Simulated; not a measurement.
# CH3NOSSi: energies of removing a hydrogen

Wanted for CH3NOSSi: energies of removing a hydrogen.

Computed with an electronic-structure code through its Python package. Level of theory: CAM-B3LYP/6-31G*.

### Step 1. The system

Bond lengths: O1–C2 1.305 Å, C2–N3 1.282 Å, N3–Si4 1.709 Å, C2–S5 1.724 Å, Si4–S5 2.050 Å, O1–H6 0.950 Å, Si4–H7 1.448 Å, Si4–H8 1.510 Å. Angles: O1–C2–N3 123.1°, O1–C2–S5 128.5°, N3–C2–S5 108.4°, C2–O1–H6 111.2°, C2–N3–Si4 97.4°, N3–Si4–S5 80.9°, N3–Si4–H7 114.5°, N3–Si4–H8 107.2°, S5–Si4–H7 117.0°, S5–Si4–H8 111.5°, H7–Si4–H8 119.2°, C2–S5–Si4 73.2°.

The script holds or builds the structure itself.

### Step 2. The code

File bde.py:

```python
"""X-H bond energies and deprotonation of CH3NOSSi without relaxation."""

import dft as az


def energy(molecule, charge=0, unpaired=0):
    calc = molecule.calculation().basis(gaussian="6-31G*").functional("cam_b3lyp")
    if charge:
        calc = calc.charge(charge)
    if unpaired:
        calc = calc.spin("collinear", total=unpaired)
    report = calc.run().report
    if report["published_state_doubts"]:
        print("  doubts:", report["published_state_doubts"])
    return report["free_energy_ev"]

def without(molecule, index):
    rest = az.Crystal.molecule()
    for i, site in enumerate(molecule.cartesian_sites):
        if i != index:
            rest = rest.atom(site.symbol, site.position_ang)
    return rest


def main() -> None:
    geometry_ang = [
        ("O", (0.4293, 2.0051, 0.7434)),
        ("C", (0.147, 0.8761, 0.1531)),
        ("N", (-0.032, -0.2214, 0.791)),
        ("Si", (-0.1761, -1.2454, -0.5691)),
        ("S", (0.0057, 0.5534, -1.535)),
        ("H", (0.4084, 1.9136, 1.6884)),
        ("H", (0.9094, -2.1897, -0.7287)),
        ("H", (-1.5996, -1.7488, -0.5987)),
    ]
    mol = az.Crystal.molecule()
    for symbol, xyz in geometry_ang:
        mol = mol.atom(symbol, xyz)

    whole = energy(mol, 0)
    hydrogen = energy(az.Crystal.molecule().atom("H", (0, 0, 0)), 0, 1)
    print(f"E(molecule) = {whole:.5f} eV, E(H) = {hydrogen:.5f} eV")
    for index in [5, 7]:
        radical = energy(without(mol, index), 0, 1)
        print(f"H{index}: homolysis {96.485332 * (radical + hydrogen - whole):.1f} kJ/mol")
        anion = energy(without(mol, index), -1)
        print(f"H{index}: loss of a proton {96.485332 * (anion - whole):.1f} kJ/mol")


if __name__ == "__main__":
    main()
```

### Step 3. The run

The run is started by

```sh
> python bde.py
```

What it wrote:

```text
E(molecule) = -23332.77090 eV, E(H) = -13.51936 eV
H5: homolysis 444.3 kJ/mol
H5: loss of a proton 1463.3 kJ/mol
H7: homolysis 390.2 kJ/mol
H7: loss of a proton 1610.6 kJ/mol
```

Run time: 28 s. Hardware: 1 thread of Arm Neoverse V2, shared host; peak memory 0.32 GiB.

### Step 4. What the script built

Run 6 starts from these 7 atoms:

```xyz
7

O     0.429    2.005    0.743
C     0.147    0.876    0.153
N    -0.032   -0.221    0.791
Si   -0.176   -1.245   -0.569
S     0.006    0.553   -1.535
H     0.408    1.914    1.688
H     0.909   -2.190   -0.729
```

Lines on the test bed's own set-up are left out of the output.

### Step 5. The engine's runs

From the records of these 6 runs:

```
run               system  unpaired or total moment  energy (eV)  <S²>  SCF cycles  CPU time (s)
  1             CH3NOSSi                   not set  -23332.7709  0.00          19             3
  2                    H                         1     -13.5194  0.75           8          0.06
  3             CH2NOSSi                         1  -23314.6464  0.80          65            14
  4  CH2NOSSi, charge -1                   not set  -23317.6049  0.00          19           2.8
  5             CH2NOSSi                         1  -23315.2075  0.75          23           5.4
  6  CH2NOSSi, charge -1                   not set  -23316.0786  0.00          20           2.9
```

Totals carry meaning only in balanced differences at one level of theory.

### Step 6. Outcome

| quantity | value |
| --- | --- |
| weakest bond to hydrogen among those tried (homolysis) | H7 (counted from 0), 390.2 kJ/mol |
| easiest loss of a proton among those tried | H5, 1463.3 kJ/mol |
| runs compared | 6 |

The fragments aren't relaxed and zero-point energy is left out, so these aren't bond dissociation enthalpies. Losing a bare proton in the gas phase costs far more than homolysis, as charges must be parted. All 6 runs converged (8 to 65 cycles). The geometry is a force-field or estimated start, not a minimum of this method, and the basis set is short of its limit. All parts are taken at fixed geometry, without zero-point energy. Anions want diffuse functions, which this basis lacks.
